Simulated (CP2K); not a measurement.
**BNH3F3 (SMILES [NH3+][B-](F)(F)F): a chain of runs**

We compute a structure relaxation (GFN2-xTB), then molecular dynamics (GFN2-xTB) of BNH3F3. 

The results are computed with CP2K 2026.2.

2 further runs of the same task are left out: 2 set aside as unsound or not needed.

### Step 1. The system as given

The species is BNH3F3 (8 atoms), meant as a singlet with charge 0. SMILES: `[NH3+][B-](F)(F)F`. Geometry: relaxed at PBE0-D4/def2-TZVP. The run starts from this shape.

Bond lengths: N1–B2 1.674 Å, B2–F3 1.368 Å, B2–F4 1.368 Å, B2–F5 1.368 Å, N1–H6 1.015 Å, N1–H7 1.015 Å, N1–H8 1.015 Å. Some angles: N1–B2–F3 104.1°, N1–B2–F4 104.1°, N1–B2–F5 104.1°, F3–B2–F4 114.2°, F3–B2–F5 114.2°, F4–B2–F5 114.2°, B2–N1–H6 110.1°, B2–N1–H7 110.1°, B2–N1–H8 110.1°, H6–N1–H7 108.9°.

### Step 2. A geometry optimisation at GFN2-xTB (run 1)

File mol.inp:

```
&force_eval
   method QUICKSTEP
   &dft
      charge 0
      multiplicity 1
      &qs
         method XTB
         eps_default 1.0E-10
         &xtb
            gfn_type TBLITE
            &tblite
               method GFN2
            &end tblite
            check_atomic_charges F
         &end xtb
      &end qs
      &poisson
         periodic NONE
         poisson_solver ANALYTIC
      &end poisson
      ! self-consistent field
      &scf
         scf_guess ATOMIC
         eps_scf 1.0E-06
         max_scf 150
         added_mos 2
         &diagonalization
            algorithm STANDARD
         &end diagonalization
         &mixing
            method DIRECT_P_MIXING
            alpha 0.4
         &end mixing
         &smear ON
            method FERMI_DIRAC
            electronic_temperature [K] 300
         &end smear
      &end scf
      &print
         &moments
            periodic F
            reference COM
            max_moment 1
         &end moments
         &mulliken OFF
         &end mulliken
         &hirshfeld OFF
         &end hirshfeld
      &end print
   &end dft
   &subsys
      ! vacuum box
      &cell
         abc [angstrom] 18.8 18.3 19.2
         periodic NONE
      &end cell
      &coord
         N      8.777800     8.924000    10.364300
         B      9.811100     9.015100     9.050500
         F     10.800700     8.116000     9.340500
         F      9.028200     8.664300     7.984700
         F     10.223200    10.319700     9.039200
         H      7.999300     9.563700    10.240600
         H      9.273300     9.171000    11.215300
         H      8.415300     7.980300    10.457900
      &end coord
   &end subsys
&end force_eval

! ionic moves
&motion
   &geo_opt
      optimizer BFGS
      max_iter 100
      max_force 4.5E-04
      rms_force 3.0E-04
   &end geo_opt
   ! extra output
   &print
      &trajectory
         &each
            geo_opt 1
         &end each
      &end trajectory
      &forces ON
         &each
            geo_opt 1
         &end each
      &end forces
      &restart OFF
      &end restart
      &restart_history OFF
      &end restart_history
   &end print
&end motion

&global
   project mol
   run_type GEO_OPT
   print_level LOW
&end global
```

On the command line:

```console
$ OMP_NUM_THREADS=1 cp2k.psmp mol.inp > mol.out
```

Output:

```text
CP2K| version string:                                       CP2K version 2026.2
[...]
 GLOBAL| Method name                                                        CP2K
[...]
 GLOBAL| Run type                                                        GEO_OPT
[...]
                             - Atoms:                                          8
[...]
                             - Spherical basis functions:                     23
[...]
 Number of electrons:                                                         32
[...]
  *** SCF run converged in    12 steps ***
[...]
 ENERGY| Total FORCE_EVAL ( QS ) energy [hartree]            -20.038524049195946
[...]
 OPT| Step number                                                              0
[...]
 OPT| Total energy [hartree]                                      -20.0385240492
[...]
 OPT| Step number                                                              5
[...]
 OPT| Total energy [hartree]                                      -20.0395199319
[...]
 OPT| Step number                                                              6
[...]
 OPT| Total energy [hartree]                                      -20.0395209935
[...]
 ***                    GEOMETRY OPTIMIZATION COMPLETED                      ***
[...]
  *** SCF run converged in     1 steps ***
[...]
  Fermi energy:                                                -0.09879134366668
[...]
 TB_DIPOLE| Moment [Debye]         -3.78596191      -0.33394269       4.81414277
 TB_DIPOLE| Derivative [a.u.]       0.00000000       0.00000000       0.00000000
 ENERGY| Total FORCE_EVAL ( QS ) energy [hartree]            -20.039520993513712
[...]
```

Wall time 1.2 s (1 thread of Intel Xeon 6975P-C (Granite Rapids), shared host); peak memory 0.19 GiB.

Step by step:

| step | energy from the first frame kept (eV) | largest force (eV/Å) |
| --- | --- | --- |
| 1 | 0.0000 | 0.5721 |
| 2 | -0.0076 | 0.2599 |
| 3 | -0.0099 | 0.1044 |
| 4 | -0.0105 | 0.0594 |
| 5 | -0.0109 | 0.0206 |
| 6 | -0.0109 | 0.0043 |
| 7 | -0.0109 | 0.0043 |

After the run. Bond lengths: N1–B2 1.718 Å, B2–F3 1.350 Å, B2–F4 1.350 Å, B2–F5 1.350 Å, N1–H6 1.016 Å, N1–H7 1.016 Å, N1–H8 1.016 Å. Some angles: N1–B2–F3 104.0°, N1–B2–F4 104.0°, N1–B2–F5 104.0°, F3–B2–F4 114.4°, F3–B2–F5 114.4°, F4–B2–F5 114.4°, B2–N1–H6 108.2°, B2–N1–H7 108.2°, B2–N1–H8 108.2°, H6–N1–H7 110.7°.

### Step 3. A short trajectory at GFN2-xTB (NVE dynamics) (run 2)

File mol.inp:

```
&GLOBAL
    PROJECT mol
    RUN_TYPE MD
    PRINT_LEVEL LOW
    SEED 8172
&END GLOBAL
&FORCE_EVAL
    METHOD QS
    &DFT
        &QS
            METHOD XTB
            EPS_DEFAULT 1.0E-10
            &XTB
                GFN_TYPE TBLITE
                &TBLITE
                    METHOD GFN2
                &END TBLITE
                CHECK_ATOMIC_CHARGES F
            &END XTB
        &END QS
        &POISSON
            PERIODIC NONE
            POISSON_SOLVER ANALYTIC
        &END POISSON
        &SCF
            SCF_GUESS ATOMIC
            EPS_SCF 1.0E-06
            MAX_SCF 150
            ADDED_MOS 2
            &DIAGONALIZATION
                ALGORITHM STANDARD
            &END DIAGONALIZATION
            &MIXING
                METHOD DIRECT_P_MIXING
                ALPHA 0.4
            &END MIXING
            &SMEAR ON
                METHOD FERMI_DIRAC
                ELECTRONIC_TEMPERATURE [K] 300
            &END SMEAR
        &END SCF
        &PRINT
            &MOMENTS
                PERIODIC F
                REFERENCE COM
                MAX_MOMENT 1
            &END MOMENTS
            &MULLIKEN OFF
            &END MULLIKEN
            &HIRSHFELD OFF
            &END HIRSHFELD
        &END PRINT
    &END DFT
    &SUBSYS
        &CELL
            ABC 18.8 18.3 19.2
            PERIODIC NONE
        &END CELL
        &COORD
            N      8.765632     8.935988    10.381934
            B      9.826038     9.029526     9.033539
            F     10.800747     8.141545     9.322996
            F      9.050670     8.682879     7.984259
            F     10.230546    10.317414     9.025518
            H      7.999253     9.585548    10.228999
            H      9.289026     9.187944    11.215741
            H      8.420404     7.982586    10.449007
        &END COORD
    &END SUBSYS
&END FORCE_EVAL
&MOTION
    &MD
        ENSEMBLE NVE
        STEPS 50
        TIMESTEP 0.25
        TEMPERATURE 300
    &END MD
    &PRINT
        &TRAJECTORY
            &EACH
                MD 1
            &END EACH
        &END TRAJECTORY
        &FORCES ON
            &EACH
                MD 1
            &END EACH
        &END FORCES
        &RESTART OFF
        &END RESTART
        &RESTART_HISTORY OFF
        &END RESTART_HISTORY
    &END PRINT
&END MOTION
```

On the command line:

```console
$ OMP_NUM_THREADS=1 cp2k.psmp -i mol.inp -o mol.out
```

Output:

```text
CP2K| version string:                                       CP2K version 2026.2
[...]
 GLOBAL| Method name                                                        CP2K
[...]
 GLOBAL| Run type                                                             MD
[...]
                             - Atoms:                                          8
[...]
                             - Spherical basis functions:                     23
[...]
 Number of electrons:                                                         32
[...]
  *** SCF run converged in    11 steps ***
[...]
 ENERGY| Total FORCE_EVAL ( QS ) energy [hartree]            -20.039520993440792
[...]
 MD| Step number                                                               1
[...]
  *** SCF run converged in     7 steps ***
[...]
  Fermi energy:                                                -0.09971698134109
[...]
 TB_DIPOLE| Moment [Debye]         -3.98289005      -0.18157326       4.95721243
 TB_DIPOLE| Derivative [a.u.]      -0.00010380       0.00009543      -0.00024710
 ENERGY| Total FORCE_EVAL ( QS ) energy [hartree]            -20.035177872521835
[...]
 MD| Temperature [K]                             147.904639           217.647916
[...]
```

Wall time 1.9 s (1 thread of Intel Xeon 6975P-C (Granite Rapids), shared host); peak memory 0.19 GiB.

Step by step:

| step | potential energy change (eV) | largest force (eV/Å) | temperature (K) |
| --- | --- | --- | --- |
| 0 | 0.0000 | 0.0042 | 300 |
| 3 | 0.0084 | 0.6060 | 289 |
| 6 | 0.0267 | 1.0794 | 266 |
| 9 | 0.0399 | 1.2586 | 249 |
| 12 | 0.0393 | 1.0771 | 249 |
| 15 | 0.0319 | 0.7152 | 259 |
| 18 | 0.0317 | 0.8068 | 259 |
| 21 | 0.0455 | 0.8786 | 241 |
| 24 | 0.0679 | 1.1314 | 213 |
| 27 | 0.0873 | 1.3425 | 188 |
| 30 | 0.0948 | 1.3630 | 178 |
| 33 | 0.0895 | 1.1971 | 185 |
| 36 | 0.0792 | 0.9719 | 198 |
| 39 | 0.0757 | 0.9466 | 202 |
| 42 | 0.0861 | 0.9091 | 189 |
| 45 | 0.1052 | 1.1638 | 165 |
| 48 | 0.1183 | 1.3740 | 148 |
| 50 | 0.1182 | 1.3076 | 148 |

### Step 4. Results

| quantity | value |
| --- | --- |
| run 1, GFN2-xTB: total energy at the end | -20.03952 Eh |
| run 1, GFN2-xTB: dipole moment (from atomic charges alone) | 6.13 D |
| run 2, GFN2-xTB: potential energy of the last frame | -20.03518 Eh |

In words: The dipole (run 1, GFN2-xTB) comes from point charges on the atoms alone, without atomic dipoles, so it is partial. The optimisation (run 1, GFN2-xTB) took 6 steps and changed the energy by -0.027 eV. The run spans only 12 fs, so it is not equilibrated: the temperature averages 181 K over its second half, against 300 K at the start, as kinetic energy flows into the vibrations of a start near a minimum.
